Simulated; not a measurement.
# Pb3Se: which structure is lowest, part 3 of 3

Aim: relax 2 candidate structures of Pb3Se by the same steps and rank them by energy.

DFT PBE, scalar-relativistic, plane waves, PAW.

**8. Relaxing cell and atoms (candidate B)**

Contents of input.yaml:

```yaml
crystal:
  lattice:
    - [3.6913436516, 2.1311982509, 5.4546714722]
    - [-3.6913436516, 2.1311982509, 5.4546714722]
    - [0.0, -4.2623965018, 5.4546714722]
  atoms:
    - { symbol: Pb, position: [0.0197319064, 0.4802680936, 0.75] }
    - { symbol: Pb, position: [0.75, 0.0197319064, 0.4802680936] }
    - { symbol: Pb, position: [0.4802680936, 0.75, 0.0197319064] }
    - { symbol: Pb, position: [0.9802680936, 0.5197319064, 0.25] }
    - { symbol: Pb, position: [0.25, 0.9802680936, 0.5197319064] }
    - { symbol: Pb, position: [0.5197319064, 0.25, 0.9802680936] }
    - { symbol: Se, position: [0.5, 0.5, 0.5] }
    - { symbol: Se, position: [0.0, 0.0, 0.0] }
basis:
  ecutwfc: 420
kpoints:
  mp_grid: { grid: [6, 6, 6] }
hamiltonian:
  xc: pbe
scf:
  occupations: { method: gaussian, width: 0.1 }
output:
  forces: true
  stress: true
  eigenvalues: true
relax:
  adjacent_minimum: "off"
  f_tol: 0.01
  max_steps: 80
  cell: { stress_tol: 0.05 }
```

Launch:

```bash
> dft run input.yaml --threads 1 --pin off --max-ram 2560MiB --backend cpu --events-out ev --progress --plain --runs-dir out
```

Standard output:

```text
Warning: RAYON_NUM_THREADS=1 ignored (pool sized by the plan → 1); use --threads N
[... 9 set-up lines as earlier in the session ...]
Crystal: 8 atoms, lattice volume = 257.471 Å³
Basis set: ecut = 420 eV, 5023 PW (Γ), exchange–correlation on 96×96×96 points (8 copies of the dense FFT grid, shifted against one another)
Bands: 70, of which v1, the nominal top of the filled ones, is band 58 counted from 1 (57 counted from 0)
[... 2 set-up lines as earlier in the session ...]
k-points: 32 of 216
[... 8 set-up lines as earlier in the session ...]
SCF iter   1: F=—  HF=-82377.113980 eV  |F-HF|=—  |Δ(HF+E_count)|=         —  Δρ=1.07e-3  dr2=4.53e-3  ethr=1.77e-3  ⟨swp⟩=7.8  Hψ=10069  notcnv=0  defer=6
preconditioner: auto → Kerker (q_TF=auto, 2.389 Å⁻¹)  [metal: Δε(μ)=0.045 eV  Ē_g=15.146 eV  σ=0.100 eV  W_gap=0.25  n_scr=58 (ndim 8)  ℏωp=22.7 eV  f_vac=0.000  D(μ)=3.36/eV (n_scr^D=14)]
SCF iter   2: F=—  HF=-82377.112917 eV  |F-HF|=—  |Δ(HF+E_count)|=   1.06e-3  Δρ=6.78e-4  dr2=1.82e-3  ethr=3.91e-6  ⟨swp⟩=2.0  Hψ=4223  notcnv=0  defer=6
SCF iter   3: F=—  HF=-82377.112966 eV  |F-HF|=—  |Δ(HF+E_count)|=   4.87e-5  Δρ=2.09e-4  dr2=2.12e-4  ethr=1.57e-6  ⟨swp⟩=2.0  Hψ=3949  notcnv=0  defer=6
SCF iter   4: F=—  HF=-82377.112858 eV  |F-HF|=—  |Δ(HF+E_count)|=   1.08e-4  Δρ=1.36e-4  dr2=5.07e-5  ethr=1.83e-7  ⟨swp⟩=2.0  Hψ=3951  notcnv=0  defer=6
SCF iter   5: F=—  HF=-82377.112746 eV  |F-HF|=—  |Δ(HF+E_count)|=   1.12e-4  Δρ=4.98e-5  dr2=6.91e-6  ethr=4.37e-8  ⟨swp⟩=2.0  Hψ=3948  notcnv=0  defer=6
SCF iter   6: F=—  HF=-82377.112745 eV  |F-HF|=—  |Δ(HF+E_count)|=   1.46e-6  Δρ=2.12e-5  dr2=1.29e-6  ethr=5.95e-9  ⟨swp⟩=2.0  Hψ=3942  notcnv=0  defer=6
SCF iter   7: F=-82377.112745 eV  HF=-82377.112745 eV  |F-HF|=4.76e-8  |Δ(HF+E_count)|=   5.85e-7  Δρ=4.77e-6  dr2=9.95e-8  ethr=8.62e-11  ⟨swp⟩=8.0  Hψ=12491  notcnv=0
SCF 1 converged in 7 iterations: F = -82377.112745 eV  dr2 = 9.95e-8
relax step   1: F+E_penalty+E_count = -82377.11274535 eV  Δ(F+E_penalty+E_count) = +0.000e0 eV  max|allowed force component| = 6.331e-2 eV/Å  Δτ_max = 0.0000 Å  P = -0.162 GPa  Ω = 257.471 Å³  (7 SCF iters, dr2 threshold 1.00e-7 eV, accepted)
Crystal: 8 atoms, lattice volume = 255.948 Å³
[... 2 set-up lines as earlier in the session ...]
iter 1 solved again at ethr=3.02e-7 eV; its pass at ethr=3.10e-3 eV (dr2=3.51e-4 eV) is discarded
SCF iter   1: F=—  HF=-82377.119116 eV  |F-HF|=—  |Δ(HF+E_count)|=         —  Δρ=2.87e-4  dr2=3.09e-4  ethr=3.02e-7  ⟨swp⟩=3.1  Hψ=12658  notcnv=0
preconditioner: auto → Kerker (q_TF=auto, 2.391 Å⁻¹)  [metal: Δε(μ)=0.059 eV  Ē_g=15.170 eV  σ=0.100 eV  W_gap=0.32  n_scr=58 (ndim 8)  ℏωp=22.7 eV  f_vac=0.000  D(μ)=3.33/eV (n_scr^D=14)]
SCF iter   2: F=—  HF=-82377.119068 eV  |F-HF|=—  |Δ(HF+E_count)|=   4.83e-5  Δρ=1.91e-4  dr2=1.47e-4  ethr=2.67e-7  ⟨swp⟩=1.0  Hψ=2240  notcnv=0
SCF iter   3: F=—  HF=-82377.119040 eV  |F-HF|=—  |Δ(HF+E_count)|=   2.83e-5  Δρ=2.81e-5  dr2=2.93e-6  ethr=1.26e-7  ⟨swp⟩=2.0  Hψ=2747  notcnv=0
SCF iter   4: F=-82377.119040 eV  HF=-82377.119041 eV  |F-HF|=2.17e-7  |Δ(HF+E_count)|=   8.38e-7  Δρ=1.02e-5  dr2=3.32e-7  ethr=3.83e-10  ⟨swp⟩=7.5  Hψ=10146  notcnv=0
SCF 2 converged in 4 iterations: F = -82377.119040 eV  dr2 = 3.32e-7
relax step   2: F+E_penalty+E_count = -82377.11904032 eV  Δ(F+E_penalty+E_count) = -6.295e-3 eV  max|allowed force component| = 7.545e-3 eV/Å  Δτ_max = 0.0127 Å  P = +0.057 GPa  Ω = 255.948 Å³  energy of the carried Pulay correction = +1.712e-4 eV  (4 SCF iters, dr2 threshold 4.44e-7 eV, accepted)
Crystal: 8 atoms, lattice volume = 256.098 Å³
iter 1 solved again at ethr=3.11e-7 eV; its pass at ethr=3.10e-3 eV (dr2=3.60e-4 eV) is discarded
SCF iter   1: F=—  HF=-82377.120498 eV  |F-HF|=—  |Δ(HF+E_count)|=         —  Δρ=1.62e-4  dr2=1.56e-4  ethr=3.11e-7  ⟨swp⟩=3.7  Hψ=12322  notcnv=0
preconditioner: auto → Kerker (q_TF=auto, 2.391 Å⁻¹)  [metal: Δε(μ)=0.041 eV  Ē_g=15.165 eV  σ=0.100 eV  W_gap=0.22  n_scr=58 (ndim 8)  ℏωp=22.7 eV  f_vac=0.000  D(μ)=3.35/eV (n_scr^D=14)]
SCF iter   2: F=—  HF=-82377.120476 eV  |F-HF|=—  |Δ(HF+E_count)|=   2.13e-5  Δρ=1.08e-4  dr2=7.20e-5  ethr=1.35e-7  ⟨swp⟩=1.0  Hψ=2240  notcnv=0
SCF iter   3: F=—  HF=-82377.120457 eV  |F-HF|=—  |Δ(HF+E_count)|=   1.92e-5  Δρ=2.58e-5  dr2=4.44e-6  ethr=6.20e-8  ⟨swp⟩=2.4  Hψ=4054  notcnv=0
SCF iter   4: F=—  HF=-82377.120351 eV  |F-HF|=—  |Δ(HF+E_count)|=   1.06e-4  Δρ=1.49e-5  dr2=7.99e-7  ethr=3.83e-9  ⟨swp⟩=2.0  Hψ=4097  notcnv=0
SCF iter   5: F=—  HF=-82377.120351 eV  |F-HF|=—  |Δ(HF+E_count)|=   9.93e-8  Δρ=4.60e-6  dr2=7.91e-8  ethr=6.89e-10  ⟨swp⟩=2.0  Hψ=2814  notcnv=0
SCF iter   6: F=-82377.120352 eV  HF=-82377.120352 eV  |F-HF|=3.33e-9  |Δ(HF+E_count)|=   3.52e-8  Δρ=1.33e-6  dr2=7.47e-9  ethr=4.19e-11  ⟨swp⟩=5.3  Hψ=7689  notcnv=0
SCF 3 converged in 6 iterations: F = -82377.120352 eV  dr2 = 7.47e-9
relax step   3: F+E_penalty+E_count = -82377.12035151 eV  Δ(F+E_penalty+E_count) = -1.311e-3 eV  max|allowed force component| = 6.694e-3 eV/Å  Δτ_max = 0.0041 Å  P = +0.003 GPa  Ω = 256.098 Å³  energy of the carried Pulay correction = +1.541e-4 eV  (6 SCF iters, dr2 threshold 4.86e-8 eV, accepted)
Crystal: 8 atoms, lattice volume = 255.748 Å³
Basis set: ecut = 420 eV, 5015 PW (Γ), exchange–correlation on 96×96×96 points (8 copies of the dense FFT grid, shifted against one another)
iter 1 solved again at ethr=9.30e-8 eV; its pass at ethr=3.10e-3 eV (dr2=1.08e-4 eV) is discarded
SCF iter   1: F=—  HF=-82377.120653 eV  |F-HF|=—  |Δ(HF+E_count)|=         —  Δρ=6.21e-5  dr2=1.24e-5  ethr=9.30e-8  ⟨swp⟩=3.0  Hψ=11873  notcnv=0
preconditioner: auto → Kerker (q_TF=auto, 2.391 Å⁻¹)  [metal: Δε(μ)=0.033 eV  Ē_g=15.167 eV  σ=0.100 eV  W_gap=0.18  n_scr=58 (ndim 8)  ℏωp=22.8 eV  f_vac=0.000  D(μ)=3.43/eV (n_scr^D=14)]
SCF iter   2: F=—  HF=-82377.120640 eV  |F-HF|=—  |Δ(HF+E_count)|=   1.30e-5  Δρ=3.91e-5  dr2=5.53e-6  ethr=1.07e-8  ⟨swp⟩=1.0  Hψ=2240  notcnv=0
SCF iter   3: F=—  HF=-82377.120540 eV  |F-HF|=—  |Δ(HF+E_count)|=   1.00e-4  Δρ=1.06e-5  dr2=5.13e-7  ethr=4.77e-9  ⟨swp⟩=2.0  Hψ=4097  notcnv=0
SCF iter   4: F=—  HF=-82377.120540 eV  |F-HF|=—  |Δ(HF+E_count)|=   7.36e-8  Δρ=4.77e-6  dr2=1.11e-7  ethr=4.42e-10  ⟨swp⟩=2.0  Hψ=4098  notcnv=0
SCF iter   5: F=—  HF=-82377.120540 eV  |F-HF|=—  |Δ(HF+E_count)|=   1.43e-8  Δρ=1.63e-6  dr2=9.57e-9  ethr=9.54e-11  ⟨swp⟩=2.0  Hψ=2585  notcnv=0
SCF iter   6: F=—  HF=-82377.120540 eV  |F-HF|=—  |Δ(HF+E_count)|=   3.43e-9  Δρ=3.98e-7  dr2=5.97e-10  ethr=8.25e-12  ⟨swp⟩=2.0  Hψ=2782  notcnv=0
SCF iter   7: F=-82377.120540 eV  HF=-82377.120540 eV  |F-HF|=7.28e-11  |Δ(HF+E_count)|=  3.20e-10  Δρ=1.26e-7  dr2=7.05e-11  ethr=1.00e-12  ⟨swp⟩=3.8  Hψ=9563  notcnv=0
SCF 4 converged in 7 iterations: F = -82377.120540 eV  dr2 = 7.05e-11
relax step   4: F+E_penalty+E_count = -82377.12054018 eV  Δ(F+E_penalty+E_count) = -1.887e-4 eV  max|allowed force component| = 6.327e-4 eV/Å  Δτ_max = 0.0019 Å  P = +0.026 GPa  Ω = 255.748 Å³  energy of the carried Pulay correction = +1.937e-4 eV  (7 SCF iters, accepted)
[... 1 set-up line as earlier in the session ...]
iter 1 solved again at ethr=2.11e-8 eV; its pass at ethr=3.10e-3 eV (dr2=2.45e-5 eV) is discarded
SCF iter   1: F=—  HF=-82377.119917 eV  |F-HF|=—  |Δ(HF+E_count)|=         —  Δρ=1.25e-4  dr2=9.16e-7  ethr=2.11e-8  ⟨swp⟩=3.7  Hψ=16717  notcnv=0
preconditioner: auto → Kerker (q_TF=auto, 2.391 Å⁻¹)  [metal: Δε(μ)=0.032 eV  Ē_g=15.167 eV  σ=0.100 eV  W_gap=0.18  n_scr=58 (ndim 8)  ℏωp=22.8 eV  f_vac=0.000  D(μ)=3.44/eV (n_scr^D=14)]
SCF iter   2: F=—  HF=-82377.120218 eV  |F-HF|=—  |Δ(HF+E_count)|=   3.01e-4  Δρ=6.32e-5  dr2=2.37e-7  ethr=7.89e-10  ⟨swp⟩=1.9  Hψ=2503  notcnv=0
SCF iter   3: F=—  HF=-82377.120360 eV  |F-HF|=—  |Δ(HF+E_count)|=   1.42e-4  Δρ=1.44e-6  dr2=2.54e-9  ethr=2.04e-10  ⟨swp⟩=2.3  Hψ=4011  notcnv=0
SCF iter   4: F=—  HF=-82377.120360 eV  |F-HF|=—  |Δ(HF+E_count)|=   4.71e-8  Δρ=3.14e-7  dr2=1.75e-10  ethr=2.19e-12  ⟨swp⟩=2.0  Hψ=4103  notcnv=0
SCF iter   5: F=-82377.120360 eV  HF=-82377.120360 eV  |F-HF|=4.37e-11  |Δ(HF+E_count)|=  1.02e-10  Δρ=1.09e-7  dr2=4.72e-11  ethr=1.00e-12  ⟨swp⟩=6.5  Hψ=9122  notcnv=0
SCF 5 converged in 5 iterations: F = -82377.120360 eV  dr2 = 4.72e-11
relax step   5: F+E_penalty+E_count = -82377.12036030 eV  Δ(F+E_penalty+E_count) = +1.799e-4 eV  max|allowed force component| = 6.310e-4 eV/Å  Δτ_max = 0.0000 Å  P = +0.026 GPa  Ω = 255.748 Å³  stress off target by 2.58e-2 GPa  SCF on the basis re-selected at this cell (its energy is not comparable with the rows above)  (5 SCF iters)
basis re-selected at this cell: Δ(F+E_penalty+E_count) = +1.799e-4 eV, ΔP = -0.000 GPa vs the last step (what re-selecting the basis moved, of the pressure what is left beyond the Pulay correction that the steps carried, after the strain that the cell walked since its last selection, with what the two solves' SCF thresholds leave and, on support functions, any second-order correction that the steps lacked; it is no measure of the basis error at this ecutwfc). This SCF's stress stands 2.58e-2 GPa from its target on what of the cell is left free (relax.cell.stress_tol is 5.00e-2 GPa) and its largest allowed force component is 6.31e-4 eV/Å (relax.f_tol is 1.00e-2 eV/Å): within both
SCF converged after 5 iterations
Free energy (F): -82377.120360 eV
Harris-Foulkes:  -82377.120360 eV  (|F-HF|=4.37e-11)
Internal energy: -82377.103171 eV  (E = F + TS)
E sigma→0 (E₀):  -82377.111765 eV
Entropy (-TS):   -0.017190 eV (-2.149 meV/atom)
Fermi energy:    9.088849 eV
--- Per-component energies (eV) ---
  E_band       = -1122.162779
  E_kinetic    = 1963.670927
  E_local      = -11858.707018  (includes V_loc(G=0)·N_el)
  E_nonlocal   = 907.343035
  E_hartree    = 5210.978595
  E_xc         = -1530.293168
  E_vxc        = -987.343551  (∫ρ·V_xc dr)
  E_paw        = -66255.047111  (= ΣΔE_a)
  E_vpaw       = -1569.083055  (= ΣTr[D̂ρ^β])
  E_aug_tail   = -0.000963  (compensation charges beyond the density's cutoff)
  E_ewald      = -10815.047467
  E_smearing   = -0.017190  (= −TS)
  E_closure    = 0.000000  (closes the sum)
  Σ components = -82377.120360   (vs F -82377.120360, Δ=0.00e0)
--- Forces (eV/Å), atoms counted from 1 ---
  atom   1  Pb    -0.00063097    -0.00000000     0.00000000
  atom   2  Pb     0.00031548    -0.00054644     0.00000000
  atom   3  Pb     0.00031548     0.00054644     0.00000000
  atom   4  Pb     0.00063097     0.00000000    -0.00000000
  atom   5  Pb    -0.00031548     0.00054644    -0.00000000
  atom   6  Pb    -0.00031548    -0.00054644    -0.00000000
  atom   7  Se    -0.00000000     0.00000000     0.00000000
  atom   8  Se     0.00000000     0.00000000    -0.00000000
  max |Σ_I F_I| component: 2.43e-17 eV/Å
--- Stress (GPa, compression-positive) ---
        0.025601      -0.000000      -0.000000
       -0.000000       0.025601      -0.000000
       -0.000000      -0.000000       0.025843
  P = ⅓ Tr σ = 0.0257 GPa (0.257 kbar)
--- Band table (eV; the first three rows and the last of 32) ---
  k-point 0: bands = ["-38.9166", "-38.9166", "-38.9166", "-38.9166", "-38.8546", "-38.8546", "-38.8546", "-38.8546", "-38.8333", "-38.8333", "-8.0465", "-8.0335", "-8.0335", "-8.0022", "-8.0018", "-8.0018", "-7.9876", "-7.9784", "-7.9747", "-7.9732", "-7.9722", "-7.9722", "-7.9402", "-7.9402", "-7.9193", "-7.9193", "-7.9164", "-7.9164", "-7.8537", "-7.8513", "-7.8513", "-7.8482", "-7.8482", "-7.8350", "-7.8128", "-7.8128", "-7.8051", "-7.7635", "-7.7262", "-7.7262", "-4.4393", "-3.8016", "-0.2720", "0.9121", "0.9121", "1.2024", "1.2024", "1.4638", "4.6175", "4.6175", "5.1968", "5.9913", "6.4691", "6.9062", "6.9062", "7.5193", "7.5193", "9.5126", "9.9363", "10.6999", "10.6999", "11.0100", "11.0100", "11.7803", "12.1166", "12.4878", "12.4878", "14.0046", "14.0046", "14.4376"]
  k-point 1: bands = ["-38.9167", "-38.9166", "-38.9166", "-38.9166", "-38.8546", "-38.8546", "-38.8546", "-38.8546", "-38.8333", "-38.8333", "-8.0476", "-8.0362", "-8.0252", "-8.0188", "-8.0007", "-7.9999", "-7.9884", "-7.9828", "-7.9760", "-7.9706", "-7.9706", "-7.9631", "-7.9349", "-7.9246", "-7.9222", "-7.9187", "-7.9075", "-7.9075", "-7.8637", "-7.8578", "-7.8555", "-7.8506", "-7.8411", "-7.8334", "-7.8200", "-7.8124", "-7.8064", "-7.7632", "-7.7360", "-7.7274", "-4.3909", "-3.8352", "-0.3408", "0.5240", "0.8760", "1.2772", "1.4170", "1.5581", "4.7098", "4.8009", "5.4729", "5.7722", "6.6764", "6.8893", "7.0819", "7.3184", "7.5745", "9.0908", "9.7395", "10.2452", "10.6322", "11.2383", "11.3704", "11.9162", "12.2636", "12.5966", "12.8221", "13.4405", "13.6110", "13.9435"]
  k-point 2: bands = ["-38.9166", "-38.9166", "-38.9166", "-38.9166", "-38.8546", "-38.8546", "-38.8546", "-38.8546", "-38.8333", "-38.8333", "-8.0510", "-8.0442", "-8.0306", "-8.0201", "-7.9992", "-7.9950", "-7.9878", "-7.9840", "-7.9715", "-7.9659", "-7.9659", "-7.9500", "-7.9277", "-7.9208", "-7.9149", "-7.9050", "-7.8918", "-7.8875", "-7.8769", "-7.8746", "-7.8589", "-7.8557", "-7.8392", "-7.8368", "-7.8308", "-7.8125", "-7.8073", "-7.7838", "-7.7406", "-7.7307", "-4.2603", "-3.9354", "-0.4182", "0.0016", "0.9136", "1.2144", "1.7181", "1.7328", "4.8147", "5.2812", "5.6017", "6.0718", "6.1913", "6.6405", "7.2714", "7.7593", "8.1355", "8.5394", "9.5021", "9.8552", "10.6090", "11.1929", "11.4056", "11.8215", "11.9666", "12.2003", "12.4365", "12.9946", "13.3867", "14.0588"]
  k-point 31: bands = ["-38.9166", "-38.9166", "-38.9166", "-38.9166", "-38.8546", "-38.8546", "-38.8546", "-38.8546", "-38.8333", "-38.8333", "-8.0319", "-8.0319", "-7.9970", "-7.9970", "-7.9970", "-7.9970", "-7.9753", "-7.9753", "-7.9431", "-7.9431", "-7.9431", "-7.9431", "-7.9143", "-7.9143", "-7.8920", "-7.8920", "-7.8920", "-7.8920", "-7.8593", "-7.8593", "-7.8558", "-7.8558", "-7.8558", "-7.8558", "-7.8253", "-7.8253", "-7.8245", "-7.8245", "-7.8245", "-7.8245", "-4.0734", "-4.0734", "0.1030", "0.1030", "0.8987", "0.8987", "0.8987", "0.8987", "5.9399", "5.9399", "5.9399", "5.9399", "6.3636", "6.3636", "8.2330", "8.2330", "9.6904", "9.6904", "9.6904", "9.6904", "10.2930", "10.2930", "11.3830", "11.3830", "11.3830", "11.3830", "12.5032", "12.5032", "12.5032", "12.5032"]
--- Relaxed structure (4 steps of the walk, 4 accepted, 1 SCFs on fresh bases) ---
  F+E_penalty+E_count = -82377.12036030 eV   max|allowed force component| = 6.310e-4 eV/Å   (the final SCF, on the basis selected at the relaxed cell)
  cell:  # Å, volume = 255.7484 Å³
    - [3.7077567691921045, 2.1406743687827183, 5.370316557017259]
    - [-3.7077567691921045, 2.1406743687827183, 5.370316557017259]
    - [-5.9918544735033395e-33, -4.281348737565437, 5.370316557017259]
  atoms:
    - { symbol: Pb, position: [0.02175846811510912, 0.4782415318848909, 0.75] }
    - { symbol: Pb, position: [0.75, 0.021758468115109064, 0.47824153188489094] }
    - { symbol: Pb, position: [0.47824153188489094, 0.75, 0.02175846811510901] }
    - { symbol: Pb, position: [0.9782415318848908, 0.521758468115109, 0.25] }
    - { symbol: Pb, position: [0.25000000000000006, 0.9782415318848909, 0.5217584681151091] }
    - { symbol: Pb, position: [0.5217584681151091, 0.25000000000000006, 0.9782415318848909] }
    - { symbol: Se, position: [0.5, 0.5, 0.5] }
    - { symbol: Se, position: [-2.0993144992409284e-21, 5.297220593587196e-20, -5.0872891436631e-20] }
```

Run time: 3 min. Hardware: 1 thread of Arm Neoverse V2, shared host; peak memory 0.74 GiB.

Relaxation path:

```csv
step,energy from step 1 (eV/cell),largest force component (eV/Å),pressure (GPa),volume (Å³)
1,0.0000,0.0633,-0.16,257.47
2,-0.0063,0.0075,0.06,255.95
3,-0.0076,0.0067,0.00,256.10
4,-0.0078,0.0006,0.03,255.75
5,-0.0076,0.0006,0.03,255.75
```

Step 1 is the start. Step 5 repeats the geometry before it on a plane-wave basis chosen anew for that cell, so its energy need not be comparable with the rows above.

Lengths and angles in the start's conventional setting:

|  | before | after | change |
| --- | --- | --- | --- |
| a (Å) | 7.383 | 7.416 | +0.4 % |
| b (Å) | 7.383 | 7.416 | +0.4 % |
| c (Å) | 16.364 | 16.111 | -1.5 % |
| volume (Å³/atom) | 32.18 | 31.97 | -0.7 % |
| shortest distance (Å) | 3.048 | 3.041 | -0.2 % |
| space group (0.01 Å) | R-3c | R-3c | same |

Forces and stress were held to the start's 12 operations: a distortion of lower symmetry was not tested.

**9. A further run, with the input changed**

Contents of input.yaml:

```yaml
crystal:
  lattice:
    - [3.7077567692, 2.1406743688, 5.370316557]
    - [-3.7077567692, 2.1406743688, 5.370316557]
    - [0.0, -4.2813487376, 5.370316557]
  atoms:
    - { symbol: Pb, position: [0.0217584681, 0.4782415319, 0.75] }
    - { symbol: Pb, position: [0.75, 0.0217584681, 0.4782415319] }
    - { symbol: Pb, position: [0.4782415319, 0.75, 0.0217584681] }
    - { symbol: Pb, position: [0.9782415319, 0.5217584681, 0.25] }
    - { symbol: Pb, position: [0.25, 0.9782415319, 0.5217584681] }
    - { symbol: Pb, position: [0.5217584681, 0.25, 0.9782415319] }
    - { symbol: Se, position: [0.5, 0.5, 0.5] }
    - { symbol: Se, position: [0.0, 0.0, 0.0] }
basis:
  ecutwfc: 420
kpoints:
  mp_grid: { grid: [6, 6, 6] }
hamiltonian:
  xc: pbe
scf:
  occupations: { method: gaussian, width: 0.1 }
  max_iter: 60
output:
  forces: true
  eigenvalues: true
  stress: true
magnetization:
  spin_polarized: true
  initial_magnetization: 7
```

Launch:

```bash
> dft run input.yaml --threads 1 --pin off --max-ram 2560MiB --backend cpu --events-out ev --progress --plain --runs-dir out
```

Standard output (excerpt; [...] marks lines left out):

```text
Warning: RAYON_NUM_THREADS=1 ignored (pool sized by the plan → 1); use --threads N
[...]
[... 4 set-up lines as earlier in the session ...]
[...]
Crystal: 8 atoms, lattice volume = 255.748 Å³
Basis set: ecut = 420 eV, 5015 PW (Γ), exchange–correlation on 96×96×96 points (8 copies of the dense FFT grid, shifted against one another)
[...]
WARN: the starting moments were not kept: the SCF closed with an absolute magnetisation of 3.7e-5 μB, where they sum to 7 μB in size (8 sites). That is at most 0.1 of that sum. Measured as dr2_m measures the in/out step, that magnetisation stands 2.4e-11 eV from none, at or under the [...]
  atom   2  Pb     0.00032313    -0.00055968     0.00000000
  atom   3  Pb     0.00032313     0.00055968     0.00000000
  atom   4  Pb     0.00064626    -0.00000000    -0.00000000
  atom   5  Pb    -0.00032313     0.00055968     0.00000000
  atom   6  Pb    -0.00032313    -0.00055968    -0.00000000
  atom   7  Se    -0.00000000     0.00000000    -0.00000000
  atom   8  Se    -0.00000000     0.00000000    -0.00000000
[...]
--- Stress (GPa, compression-positive) ---
        0.025587      -0.000000      -0.000000
       -0.000000       0.025587      -0.000000
       -0.000000      -0.000000       0.025828
  P = ⅓ Tr σ = 0.0257 GPa (0.257 kbar)
--- Band table (eV; the first three rows and the last of 64) ---
[...]
```

Wall time 2 min (1 thread of Arm Neoverse V2, shared host); peak memory 1.1 GiB.

**10. Checking the result**

This run ends as converged, with warnings (seeded moment not kept). Its log warns: «the starting moments were not kept: the SCF closed with an absolute magnetisation of 3.7e-5 μB, where they sum to 7 μB in size (8 sites) ...»

The suspect setting: magnetization.spin_polarized is true; magnetization.initial_magnetization is 7. What could go wrong: unrealistic starting moment. The run ends with a total moment of 0.00 μB. No harm here: the energy lies within 1 meV an atom of the sound run's.

To undo it: delete magnetization.spin_polarized and magnetization.initial_magnetization (the default then holds).

```tsv
run	ending	energy change	pressure (GPa)	gap (eV)	force (eV/Å)	cycles	time
step 8	converged	0	0.0	0.00	0.00	-	3 min
altered	converged	0.0 meV/atom	0.0	0.00	0.00	15	2 min
```

With the changed spin polarisation the energy stays within 0.5 meV/atom: no moment survives, so both runs end on the same non-magnetic state.

**11. What came out**

This closing draws on all 3 parts.

Formation energies count from the elements, computed with the same settings in runs not shown here.

```
candidate                            start  space group at the end  atoms  volume (Å³/atom)  energy above the lowest (meV/atom)  gap on the mesh (eV)  formation energy (eV/atom)
        B   anti-AlF3 type (R-3c, No. 167)                    R-3c      8             31.97                                 0.0                  0.00                      -0.060
        A  anti-ReO3 type (Pm-3m, No. 221)                   Pm-3m      4             49.27                               448.1                  0.00                      +0.388
```

The lowest is B, in R-3c; A follows 448 meV/atom higher. The ranking holds among these candidates alone. With -0.06 eV/atom the lowest lies under the elements, which doesn't yet make it stable against other compounds of them. The runs treat Pb without spin-orbit coupling.
